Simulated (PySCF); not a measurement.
# CH₉NOSi₂: core binding energies at several levels of theory, part 2 of 4

PySCF 2.14.0. Atoms count from 0. The steps go on from the part before.

## 5. Core holes by ΔSCF: PBE0, X2C

Job settings and geometry (Å):

```
{"job": {"kind": "xps", "xc": "PBE0"}, "charge": 0, "multiplicity": 1}
C      1.976273    -0.249421     0.399164
Si     0.614083     0.272595    -0.782990
O      0.112260     1.853952    -0.480312
Si    -1.371775    -0.887158    -0.355390
N     -1.938613    -0.044212     1.057035
H      2.283395    -1.287509     0.191831
H      2.868836     0.390786     0.311827
H      1.611979    -0.201514     1.437040
H      1.128196     0.150295    -2.188890
H      0.782025     2.540544    -0.551635
H     -1.136604    -2.327286    -0.015245
H     -2.287776    -0.892606    -1.550684
H     -2.815997    -0.300993     1.496677
H     -1.833637     0.966397     1.024618
```

Level: delta-SCF UKS PBE0, pcX-2 on the ionised atom, pcseg-1 elsewhere, spin-free X2C.

What it wrote:

```text
ground state, core basis on atom 0 (C), 154 functions
  cycle   1  E = -753.14945763  |g| = 7.52e-01
  cycle   2  E = -753.00081115  |g| = 1.14e+00
  cycle   3  E = -753.26183458  |g| = 9.86e-02
  cycle   4  E = -753.26369523  |g| = 4.17e-02
  cycle   5  E = -753.26409948  |g| = 7.14e-03
  cycle   6  E = -753.26410739  |g| = 3.28e-03
  cycle   7  E = -753.26411158  |g| = 4.29e-04
  E(ground) = -753.26467717 Eh
hole in C 1s of atom 0
  cycle   1  E = -742.05863340  |g| = 1.51e+00
  cycle   2  E = -741.73190234  |g| = 1.57e+00
  cycle   3  E = -742.59272600  |g| = 2.57e-01
  cycle   4  E = -742.61305614  |g| = 1.37e-01
  cycle   5  E = -742.61998615  |g| = 2.52e-02
  cycle   6  E = -742.62025101  |g| = 3.60e-03
  cycle   7  E = -742.62026213  |g| = 1.48e-03
  cycle   8  E = -742.62026654  |g| = 5.22e-04
  cycle   9  E = -742.62026581  |g| = 1.41e-04
  E(ion) = -742.62080314 Eh   <S^2> = 0.7628   hole on atom = 1.000   binding energy = 289.635 eV
ground state, core basis on atom 1 (Si), 165 functions
  cycle   1  E = -753.33704165  |g| = 2.09e-01
  cycle   2  E = -753.33713516  |g| = 3.05e-02
  cycle   3  E = -753.33716713  |g| = 2.18e-02
  cycle   4  E = -753.33725536  |g| = 3.90e-03
  cycle   5  E = -753.33725894  |g| = 7.94e-04
  cycle   6  E = -753.33726036  |g| = 1.38e-04
  E(ground) = -753.33734480 Eh
hole in Si 1s of atom 1
  cycle   1  E = -684.47599087  |g| = 4.39e+00
  cycle   2  E = -684.82112431  |g| = 1.94e+00
  cycle   3  E = -685.34939988  |g| = 6.36e-01
  cycle   4  E = -685.52698122  |g| = 2.74e-01
  cycle   5  E = -685.55404147  |g| = 1.03e-01
  cycle   6  E = -685.55866836  |g| = 1.09e-02
  cycle   7  E = -685.55870598  |g| = 6.29e-03
  cycle   8  E = -685.55872463  |g| = 1.07e-03
  cycle   9  E = -685.55872553  |g| = 4.17e-04
  E(ion) = -685.55883810 Eh   <S^2> = 0.7518   hole on atom = 1.000   binding energy = 1844.347 eV
hole in Si 2p of atom 1
  cycle   1  E = -749.08835270  |g| = 1.23e+00
  cycle   2  E = -749.09125795  |g| = 9.76e-01
  cycle   3  E = -749.39687276  |g| = 2.20e-01
  cycle   4  E = -749.41675425  |g| = 9.95e-02
  cycle   5  E = -749.42002354  |g| = 3.20e-02
  cycle   6  E = -749.42052078  |g| = 4.58e-03
  cycle   7  E = -749.42053050  |g| = 1.24e-03
  cycle   8  E = -749.42053168  |g| = 5.14e-04
  cycle   9  E = -749.42053233  |g| = 2.26e-04
  E(ion) = -749.42065985 Eh   <S^2> = 0.7523   hole on atom = 1.002   binding energy = 106.578 eV
  2p3/2 = 106.335 eV   2p1/2 = 106.952 eV
ground state, core basis on atom 2 (O), 154 functions
  cycle   1  E = -753.29546419  |g| = 9.07e-02
  cycle   2  E = -753.29537388  |g| = 3.42e-02
  cycle   3  E = -753.29531338  |g| = 3.99e-02
  cycle   4  E = -753.29558404  |g| = 2.04e-03
  cycle   5  E = -753.29558453  |g| = 2.18e-04
  E(ground) = -753.29564805 Eh
hole in O 1s of atom 2
  cycle   1  E = -732.72655438  |g| = 2.23e+00
  cycle   2  E = -732.04169532  |g| = 2.17e+00
  cycle   3  E = -733.41566632  |g| = 5.34e-01
  cycle   4  E = -733.50310374  |g| = 2.93e-01
  cycle   5  E = -733.53938395  |g| = 7.00e-02
  cycle   6  E = -733.54165275  |g| = 1.31e-02
  cycle   7  E = -733.54176790  |g| = 4.58e-03
  cycle   8  E = -733.54178547  |g| = 2.12e-03
  cycle   9  E = -733.54178834  |g| = 1.02e-03
  cycle  10  E = -733.54178842  |g| = 1.41e-04
  E(ion) = -733.54172703 Eh   <S^2> = 0.7580   hole on atom = 1.000   binding energy = 537.532 eV
ground state, core basis on atom 3 (Si), 165 functions
  cycle   1  E = -753.33259202  |g| = 2.13e-01
  cycle   2  E = -753.33222082  |g| = 6.98e-02
  cycle   3  E = -753.33189134  |g| = 7.95e-02
  cycle   4  E = -753.33305706  |g| = 6.45e-03
  cycle   5  E = -753.33306309  |g| = 7.21e-04
  cycle   6  E = -753.33306437  |g| = 1.62e-04
  E(ground) = -753.33350092 Eh
hole in Si 1s of atom 3
  cycle   1  E = -684.48564542  |g| = 4.38e+00
  cycle   2  E = -684.93532953  |g| = 1.88e+00
  cycle   3  E = -685.42104759  |g| = 5.37e-01
  cycle   4  E = -685.54019021  |g| = 2.39e-01
  cycle   5  E = -685.56566085  |g| = 7.48e-02
  cycle   6  E = -685.56836832  |g| = 8.07e-03
  cycle   7  E = -685.56839327  |g| = 3.91e-03
  cycle   8  E = -685.56840084  |g| = 7.41e-04
  cycle   9  E = -685.56840074  |g| = 3.15e-04
  E(ion) = -685.56885251 Eh   <S^2> = 0.7519   hole on atom = 1.000   binding energy = 1843.970 eV
hole in Si 2p of atom 3
  cycle   1  E = -749.09702864  |g| = 1.22e+00
  cycle   2  E = -749.14823409  |g| = 9.22e-01
  cycle   3  E = -749.41259721  |g| = 1.78e-01
  cycle   4  E = -749.42605610  |g| = 8.79e-02
  cycle   5  E = -749.42923425  |g| = 2.45e-02
  cycle   6  E = -749.42954484  |g| = 3.47e-03
  cycle   7  E = -749.42955145  |g| = 1.11e-03
  cycle   8  E = -749.42955289  |g| = 4.59e-04
  E(ion) = -749.42997622 Eh   <S^2> = 0.7530   hole on atom = 1.002   binding energy = 106.220 eV
  2p3/2 = 106.003 eV   2p1/2 = 106.619 eV
ground state, core basis on atom 4 (N), 154 functions
  cycle   1  E = -753.27774919  |g| = 7.26e-02
  cycle   2  E = -753.27774019  |g| = 1.70e-02
  cycle   3  E = -753.27770735  |g| = 2.16e-02
  cycle   4  E = -753.27780336  |g| = 1.33e-03
  cycle   5  E = -753.27780575  |g| = 1.15e-04
  E(ground) = -753.27814106 Eh
hole in N 1s of atom 4
  cycle   1  E = -737.74251470  |g| = 1.87e+00
  cycle   2  E = -737.44522640  |g| = 1.84e+00
  cycle   3  E = -738.41688318  |g| = 2.56e-01
  cycle   4  E = -738.43847055  |g| = 3.41e-02
  cycle   5  E = -738.43896070  |g| = 6.98e-03
  cycle   6  E = -738.43898414  |g| = 3.85e-03
  cycle   7  E = -738.43899134  |g| = 1.74e-03
  cycle   8  E = -738.43899235  |g| = 4.96e-04
  E(ion) = -738.43932398 Eh   <S^2> = 0.7604   hole on atom = 1.000   binding energy = 403.785 eV
```

Run time: 60 s. Hardware: 1 thread of Arm Neoverse V1, shared host; peak memory 0.64 GiB.

The holes in one table. −ε is the ground-state orbital energy:

| hole | stands for | environment | ΔSCF (eV; 2p as the shell's mean) | −ε (eV) | ⟨S²⟩ |
| --- | --- | --- | --- | --- | --- |
| C1s on C0 | C0 | methyl carbon bonded to Si | 289.63 | 277.9 | 0.763 |
| Si1s on Si1 | Si1 | silicon bonded to C, O, Si, H | 1844.35 | 1806.8 | 0.752 |
| Si2p on Si1 | Si1 | silicon bonded to C, O, Si, H | 106.54 | 99.6 | 0.752 |
| O1s on O2 | O2 | oxygen bonded to Si, H | 537.53 | 522.9 | 0.758 |
| Si1s on Si3 | Si3 | silicon bonded to N, Si, 2 H | 1843.97 | 1806.4 | 0.752 |
| Si2p on Si3 | Si3 | silicon bonded to N, Si, 2 H | 106.21 | 99.3 | 0.753 |
| N1s on N4 | N4 | nitrogen bonded to Si, 2 H | 403.78 | 390.9 | 0.760 |

With the spin-orbit splitting: Si1 2p3/2 106.33, 2p1/2 106.95 eV; Si3 2p3/2 106.00, 2p1/2 106.62 eV. The table gives each 2p level as the mean over the whole 2p shell (two parts 2p3/2, one part 2p1/2), which differs a little from the single hole in the log.

## 6. Core-electron binding energies: PBE, X2C

The job, as its differences from that of step 5:

```diff
@@ -1,2 +1,2 @@
-{"job": {"kind": "xps", "xc": "PBE0"}, "charge": 0, "multiplicity": 1}
+{"job": {"kind": "xps", "xc": "PBE"}, "charge": 0, "multiplicity": 1}
 C      1.976273    -0.249421     0.399164
```

With the program's defaults for keys left out, this is: delta-SCF UKS PBE, pcX-2 on the ionised atom, pcseg-1 elsewhere, spin-free X2C.

What it wrote:

```text
ground state, core basis on atom 0 (C), 154 functions
  cycle   1  E = -753.01542486  |g| = 9.34e-01
  cycle   2  E = -752.35388313  |g| = 1.97e+00
  cycle   3  E = -753.18336051  |g| = 2.36e-01
  cycle   4  E = -753.19552363  |g| = 1.04e-01
  cycle   5  E = -753.19787730  |g| = 2.58e-02
  cycle   6  E = -753.19808019  |g| = 1.16e-02
  cycle   7  E = -753.19811024  |g| = 2.10e-03
  cycle   8  E = -753.19811115  |g| = 4.52e-04
  E(ground) = -753.19881429 Eh
hole in C 1s of atom 0
  cycle   1  E = -742.00430236  |g| = 1.52e+00
  cycle   2  E = -738.86320733  |g| = 2.49e+00
  cycle   3  E = -742.20267873  |g| = 8.37e-01
  cycle   4  E = -742.48976187  |g| = 4.17e-01
  cycle   5  E = -742.55692870  |g| = 1.50e-01
  cycle   6  E = -742.56716818  |g| = 4.83e-02
  cycle   7  E = -742.56806516  |g| = 2.08e-02
  cycle   8  E = -742.56824681  |g| = 3.93e-03
  cycle   9  E = -742.56825566  |g| = 7.49e-04
  cycle  10  E = -742.56825505  |g| = 1.80e-04
  E(ion) = -742.56892470 Eh   <S^2> = 0.7605   hole on atom = 1.000   binding energy = 289.254 eV
ground state, core basis on atom 1 (Si), 165 functions
  cycle   1  E = -753.27100037  |g| = 2.68e-01
  cycle   2  E = -753.27100370  |g| = 4.87e-02
  cycle   3  E = -753.27095242  |g| = 4.21e-02
  cycle   4  E = -753.27128845  |g| = 9.75e-03
  cycle   5  E = -753.27130954  |g| = 3.03e-03
  cycle   6  E = -753.27131255  |g| = 2.67e-04
  E(ground) = -753.27140762 Eh
hole in Si 1s of atom 1
  cycle   1  E = -684.44414199  |g| = 4.42e+00
  cycle   2  E = -682.43934601  |g| = 2.82e+00
  cycle   3  E = -677.03152648  |g| = 3.16e+00
  cycle   4  E = -685.15865514  |g| = 8.89e-01
  cycle   5  E = -685.23089531  |g| = 8.67e-01
  cycle   6  E = -685.52103922  |g| = 1.60e-01
  cycle   7  E = -685.53207788  |g| = 9.20e-02
  cycle   8  E = -685.53618332  |g| = 2.04e-02
  cycle   9  E = -685.53645667  |g| = 4.71e-03
  cycle  10  E = -685.53647081  |g| = 1.02e-03
  cycle  11  E = -685.53647059  |g| = 2.68e-04
  E(ion) = -685.53660775 Eh   <S^2> = 0.7514   hole on atom = 1.000   binding energy = 1843.158 eV
hole in Si 2p of atom 1
  cycle   1  E = -749.03213981  |g| = 1.24e+00
  cycle   2  E = -747.05702168  |g| = 1.87e+00
  cycle   3  E = -748.94324892  |g| = 8.95e-01
  cycle   4  E = -749.34104319  |g| = 1.81e-01
  cycle   5  E = -749.35732566  |g| = 1.46e-01
  cycle   6  E = -749.36674935  |g| = 4.56e-02
  cycle   7  E = -749.36743796  |g| = 2.15e-02
  cycle   8  E = -749.36764023  |g| = 2.77e-03
  cycle   9  E = -749.36764511  |g| = 6.46e-04
  cycle  10  E = -749.36764508  |g| = 1.97e-04
  E(ion) = -749.36780110 Eh   <S^2> = 0.7515   hole on atom = 1.002   binding energy = 106.223 eV
  2p3/2 = 105.968 eV   2p1/2 = 106.594 eV
ground state, core basis on atom 2 (O), 154 functions
  cycle   1  E = -753.22893112  |g| = 1.14e-01
  cycle   2  E = -753.22847467  |g| = 5.82e-02
  cycle   3  E = -753.22796703  |g| = 8.06e-02
  cycle   4  E = -753.22912098  |g| = 6.95e-03
  cycle   5  E = -753.22913521  |g| = 7.02e-04
  cycle   6  E = -753.22913436  |g| = 1.83e-04
  E(ground) = -753.22921655 Eh
hole in O 1s of atom 2
  cycle   1  E = -732.66835251  |g| = 2.25e+00
  cycle   2  E = -730.06756971  |g| = 2.81e+00
  cycle   3  E = -733.02199244  |g| = 9.67e-01
  cycle   4  E = -733.36245705  |g| = 5.22e-01
  cycle   5  E = -733.46654435  |g| = 1.95e-01
  cycle   6  E = -733.48451132  |g| = 4.45e-02
  cycle   7  E = -733.48583407  |g| = 8.30e-03
  cycle   8  E = -733.48586452  |g| = 4.05e-03
  cycle   9  E = -733.48587352  |g| = 9.82e-04
  cycle  10  E = -733.48587346  |g| = 2.20e-04
  E(ion) = -733.48575527 Eh   <S^2> = 0.7564   hole on atom = 1.000   binding energy = 537.247 eV
ground state, core basis on atom 3 (Si), 165 functions
  cycle   1  E = -753.26672000  |g| = 2.70e-01
  cycle   2  E = -753.26593942  |g| = 8.66e-02
  cycle   3  E = -753.26372010  |g| = 1.35e-01
  cycle   4  E = -753.26715092  |g| = 1.70e-02
  cycle   5  E = -753.26720020  |g| = 2.63e-03
  cycle   6  E = -753.26719992  |g| = 6.11e-04
  cycle   7  E = -753.26720003  |g| = 1.85e-04
  E(ground) = -753.26773465 Eh
hole in Si 1s of atom 3
  cycle   1  E = -684.45321895  |g| = 4.42e+00
  cycle   2  E = -683.10124185  |g| = 2.71e+00
  cycle   3  E = -682.02657032  |g| = 1.90e+00
  cycle   4  E = -685.20473020  |g| = 8.55e-01
  cycle   5  E = -685.42456313  |g| = 4.80e-01
  cycle   6  E = -685.53348080  |g| = 1.50e-01
  cycle   7  E = -685.54358024  |g| = 5.79e-02
  cycle   8  E = -685.54531386  |g| = 1.39e-02
  cycle   9  E = -685.54541066  |g| = 4.72e-03
  cycle  10  E = -685.54541936  |g| = 2.15e-03
  cycle  11  E = -685.54542090  |g| = 5.44e-04
  cycle  12  E = -685.54542069  |g| = 1.01e-04
  E(ion) = -685.54598572 Eh   <S^2> = 0.7514   hole on atom = 1.000   binding energy = 1842.803 eV
hole in Si 2p of atom 3
  cycle   1  E = -749.04044291  |g| = 1.23e+00
  cycle   2  E = -748.49346947  |g| = 1.42e+00
  cycle   3  E = -749.27844554  |g| = 4.03e-01
  cycle   4  E = -749.35983065  |g| = 1.96e-01
  cycle   5  E = -749.37144444  |g| = 9.62e-02
  cycle   6  E = -749.37580078  |g| = 2.51e-02
  cycle   7  E = -749.37611742  |g| = 4.27e-03
  cycle   8  E = -749.37612769  |g| = 1.60e-03
  cycle   9  E = -749.37612879  |g| = 9.37e-04
  cycle  10  E = -749.37612970  |g| = 1.33e-04
  E(ion) = -749.37666367 Eh   <S^2> = 0.7518   hole on atom = 1.002   binding energy = 105.881 eV
  2p3/2 = 105.658 eV   2p1/2 = 106.282 eV
ground state, core basis on atom 4 (N), 154 functions
  cycle   1  E = -753.21152059  |g| = 9.12e-02
  cycle   2  E = -753.21138851  |g| = 3.10e-02
  cycle   3  E = -753.21111295  |g| = 4.78e-02
  cycle   4  E = -753.21161593  |g| = 5.19e-03
  cycle   5  E = -753.21162708  |g| = 4.91e-04
  E(ground) = -753.21204559 Eh
hole in N 1s of atom 4
  cycle   1  E = -737.68649459  |g| = 1.88e+00
  cycle   2  E = -734.91336927  |g| = 2.69e+00
  cycle   3  E = -738.10385538  |g| = 7.24e-01
  cycle   4  E = -738.29810674  |g| = 4.62e-01
  cycle   5  E = -738.36593649  |g| = 2.07e-01
  cycle   6  E = -738.38271260  |g| = 5.96e-02
  cycle   7  E = -738.38438898  |g| = 1.46e-02
  cycle   8  E = -738.38450410  |g| = 4.20e-03
  cycle   9  E = -738.38451241  |g| = 7.61e-04
  cycle  10  E = -738.38451509  |g| = 2.23e-04
  E(ion) = -738.38491074 Eh   <S^2> = 0.7585   hole on atom = 1.000   binding energy = 403.467 eV
```

It took 32 s on 1 thread of Arm Neoverse V1, shared host; peak memory 0.57 GiB.

Binding energies by hole, beside the orbital energy of the ground state; the difference holds orbital relaxation and, for a density functional, its self-interaction error:

```csv
hole,stands for,environment,ΔSCF (eV; 2p as the shell's mean),−ε (eV),⟨S²⟩
C1s on C0,C0,methyl carbon bonded to Si,289.25,268.7,0.760
Si1s on Si1,Si1,"silicon bonded to C, O, Si, H",1843.16,1783.6,0.751
Si2p on Si1,Si1,"silicon bonded to C, O, Si, H",106.18,94.1,0.751
O1s on O2,O2,"oxygen bonded to Si, H",537.25,510.5,0.756
Si1s on Si3,Si3,"silicon bonded to N, Si, 2 H",1842.80,1783.2,0.751
Si2p on Si3,Si3,"silicon bonded to N, Si, 2 H",105.87,93.8,0.752
N1s on N4,N4,"nitrogen bonded to Si, 2 H",403.47,380.0,0.758
```

With the spin-orbit splitting: Si1 2p3/2 105.97, 2p1/2 106.59 eV; Si3 2p3/2 105.66, 2p1/2 106.28 eV. The table gives each 2p level as the mean over the whole 2p shell (two parts 2p3/2, one part 2p1/2), which differs a little from the single hole in the log.

## 7. X-ray photoelectron lines: HF, X2C

The job, as its differences from that of step 6:

```diff
@@ -1,2 +1,2 @@
-{"job": {"kind": "xps", "xc": "PBE"}, "charge": 0, "multiplicity": 1}
+{"job": {"kind": "xps", "xc": "HF"}, "charge": 0, "multiplicity": 1}
 C      1.976273    -0.249421     0.399164
```

Level: delta-SCF UKS HF, pcX-2 on the ionised atom, pcseg-1 elsewhere, spin-free X2C.

What it wrote:

```text
ground state, core basis on atom 0 (C), 154 functions
  cycle   1  E = -751.39732028  |g| = 5.46e-01
  cycle   2  E = -751.46359031  |g| = 2.93e-01
  cycle   3  E = -751.48066584  |g| = 6.81e-02
  cycle   4  E = -751.48215267  |g| = 8.60e-03
  cycle   5  E = -751.48219345  |g| = 2.43e-03
  cycle   6  E = -751.48219594  |g| = 9.74e-04
  cycle   7  E = -751.48219637  |g| = 2.08e-04
  E(ground) = -751.48219637 Eh
hole in C 1s of atom 0
  cycle   1  E = -740.26793716  |g| = 1.49e+00
  cycle   2  E = -740.63305566  |g| = 7.57e-01
  cycle   3  E = -740.82147004  |g| = 9.86e-02
  cycle   4  E = -740.82554313  |g| = 2.29e-02
  cycle   5  E = -740.82602298  |g| = 1.53e-02
  cycle   6  E = -740.82639027  |g| = 7.71e-03
  cycle   7  E = -740.82653896  |g| = 2.06e-03
  cycle   8  E = -740.82654849  |g| = 4.98e-04
  E(ion) = -740.82654849 Eh   <S^2> = 0.7837   hole on atom = 1.000   binding energy = 289.955 eV
ground state, core basis on atom 1 (Si), 165 functions
  cycle   1  E = -751.55782833  |g| = 7.58e-02
  cycle   2  E = -751.55812589  |g| = 8.42e-03
  cycle   3  E = -751.55814098  |g| = 2.47e-03
  cycle   4  E = -751.55814282  |g| = 7.55e-04
  cycle   5  E = -751.55814308  |g| = 2.40e-04
  E(ground) = -751.55814308 Eh
hole in Si 1s of atom 1
  cycle   1  E = -682.61154565  |g| = 4.32e+00
  cycle   2  E = -683.55185409  |g| = 1.02e+00
  cycle   3  E = -683.66159624  |g| = 1.12e-01
  cycle   4  E = -683.66556009  |g| = 4.15e-02
  cycle   5  E = -683.66624719  |g| = 8.97e-03
  cycle   6  E = -683.66630667  |g| = 3.27e-03
  cycle   7  E = -683.66632380  |g| = 1.53e-03
  cycle   8  E = -683.66632941  |g| = 7.53e-04
  cycle   9  E = -683.66633082  |g| = 3.39e-04
  E(ion) = -683.66633082 Eh   <S^2> = 0.7544   hole on atom = 1.000   binding energy = 1847.430 eV
hole in Si 2p of atom 1
  cycle   1  E = -747.32617579  |g| = 1.21e+00
  cycle   2  E = -747.61114910  |g| = 4.21e-01
  cycle   3  E = -747.64921150  |g| = 4.70e-02
  cycle   4  E = -747.65021072  |g| = 2.32e-02
  cycle   5  E = -747.65050774  |g| = 7.54e-03
  cycle   6  E = -747.65058079  |g| = 3.64e-03
  cycle   7  E = -747.65060990  |g| = 1.67e-03
  cycle   8  E = -747.65061743  |g| = 6.33e-04
  cycle   9  E = -747.65061824  |g| = 2.42e-04
  E(ion) = -747.65061824 Eh   <S^2> = 0.7600   hole on atom = 1.002   binding energy = 106.329 eV
  2p3/2 = 106.142 eV   2p1/2 = 106.737 eV
ground state, core basis on atom 2 (O), 154 functions
  cycle   1  E = -751.51534277  |g| = 3.50e-02
  cycle   2  E = -751.51545066  |g| = 7.46e-03
  cycle   3  E = -751.51545925  |g| = 4.30e-03
  cycle   4  E = -751.51546244  |g| = 5.14e-04
  cycle   5  E = -751.51546261  |g| = 1.58e-04
  E(ground) = -751.51546261 Eh
hole in O 1s of atom 2
  cycle   1  E = -730.94837773  |g| = 2.20e+00
  cycle   2  E = -731.48197631  |g| = 1.14e+00
  cycle   3  E = -731.75370032  |g| = 9.82e-02
  cycle   4  E = -731.75646077  |g| = 1.99e-02
  cycle   5  E = -731.75682259  |g| = 9.72e-03
  cycle   6  E = -731.75693055  |g| = 3.56e-03
  cycle   7  E = -731.75694539  |g| = 1.21e-03
  cycle   8  E = -731.75694732  |g| = 3.87e-04
  E(ion) = -731.75694732 Eh   <S^2> = 0.7683   hole on atom = 1.000   binding energy = 537.657 eV
ground state, core basis on atom 3 (Si), 165 functions
  cycle   1  E = -751.55339171  |g| = 8.25e-02
  cycle   2  E = -751.55377285  |g| = 2.50e-02
  cycle   3  E = -751.55386373  |g| = 1.13e-02
  cycle   4  E = -751.55388742  |g| = 8.42e-04
  cycle   5  E = -751.55388785  |g| = 2.80e-04
  E(ground) = -751.55388785 Eh
hole in Si 1s of atom 3
  cycle   1  E = -682.62095430  |g| = 4.32e+00
  cycle   2  E = -683.56897453  |g| = 1.01e+00
  cycle   3  E = -683.67256129  |g| = 9.38e-02
  cycle   4  E = -683.67520857  |g| = 2.71e-02
  cycle   5  E = -683.67555589  |g| = 7.28e-03
  cycle   6  E = -683.67560329  |g| = 2.97e-03
  cycle   7  E = -683.67561894  |g| = 1.53e-03
  cycle   8  E = -683.67562551  |g| = 7.06e-04
  cycle   9  E = -683.67562687  |g| = 3.41e-04
  E(ion) = -683.67562687 Eh   <S^2> = 0.7547   hole on atom = 1.000   binding energy = 1847.062 eV
hole in Si 2p of atom 3
  cycle   1  E = -747.33358447  |g| = 1.21e+00
  cycle   2  E = -747.62393591  |g| = 4.07e-01
  cycle   3  E = -747.65637045  |g| = 3.57e-02
  cycle   4  E = -747.65707944  |g| = 1.64e-02
  cycle   5  E = -747.65727669  |g| = 6.76e-03
  cycle   6  E = -747.65734922  |g| = 3.41e-03
  cycle   7  E = -747.65737817  |g| = 1.51e-03
  cycle   8  E = -747.65738492  |g| = 5.90e-04
  cycle   9  E = -747.65738566  |g| = 2.74e-04
  E(ion) = -747.65738566 Eh   <S^2> = 0.7622   hole on atom = 1.002   binding energy = 106.029 eV
  2p3/2 = 105.823 eV   2p1/2 = 106.417 eV
ground state, core basis on atom 4 (N), 154 functions
  cycle   1  E = -751.49616693  |g| = 2.95e-02
  cycle   2  E = -751.49625285  |g| = 4.70e-03
  cycle   3  E = -751.49625822  |g| = 2.42e-03
  cycle   4  E = -751.49625957  |g| = 4.34e-04
  E(ground) = -751.49625957 Eh
hole in N 1s of atom 4
  cycle   1  E = -735.95850065  |g| = 1.84e+00
  cycle   2  E = -736.38717298  |g| = 9.96e-01
  cycle   3  E = -736.64730853  |g| = 1.03e-01
  cycle   4  E = -736.65101732  |g| = 2.05e-02
  cycle   5  E = -736.65154067  |g| = 1.03e-02
  cycle   6  E = -736.65172634  |g| = 3.16e-03
  cycle   7  E = -736.65174281  |g| = 1.18e-03
  cycle   8  E = -736.65174431  |g| = 4.66e-04
  E(ion) = -736.65174431 Eh   <S^2> = 0.7757   hole on atom = 1.000   binding energy = 403.940 eV
```

Wall time 36 s (1 thread of Arm Neoverse V1, shared host); peak memory 0.67 GiB.

The holes in one table. −ε is the ground-state orbital energy:

| hole | stands for | environment | ΔSCF (eV; 2p as the shell's mean) | −ε (eV) | ⟨S²⟩ |
| --- | --- | --- | --- | --- | --- |
| C1s on C0 | C0 | methyl carbon bonded to Si | 289.95 | 305.2 | 0.784 |
| Si1s on Si1 | Si1 | silicon bonded to C, O, Si, H | 1847.43 | 1876.1 | 0.754 |
| Si2p on Si1 | Si1 | silicon bonded to C, O, Si, H | 106.34 | 115.2 | 0.760 |
| O1s on O2 | O2 | oxygen bonded to Si, H | 537.66 | 559.7 | 0.768 |
| Si1s on Si3 | Si3 | silicon bonded to N, Si, 2 H | 1847.06 | 1875.8 | 0.755 |
| Si2p on Si3 | Si3 | silicon bonded to N, Si, 2 H | 106.02 | 114.8 | 0.762 |
| N1s on N4 | N4 | nitrogen bonded to Si, 2 H | 403.94 | 422.8 | 0.776 |

With the spin-orbit splitting: Si1 2p3/2 106.14, 2p1/2 106.74 eV; Si3 2p3/2 105.82, 2p1/2 106.42 eV. The table gives each 2p level as the mean over the whole 2p shell (two parts 2p3/2, one part 2p1/2), which differs a little from the single hole in the log.

(Part 2 of 4 ends here.)
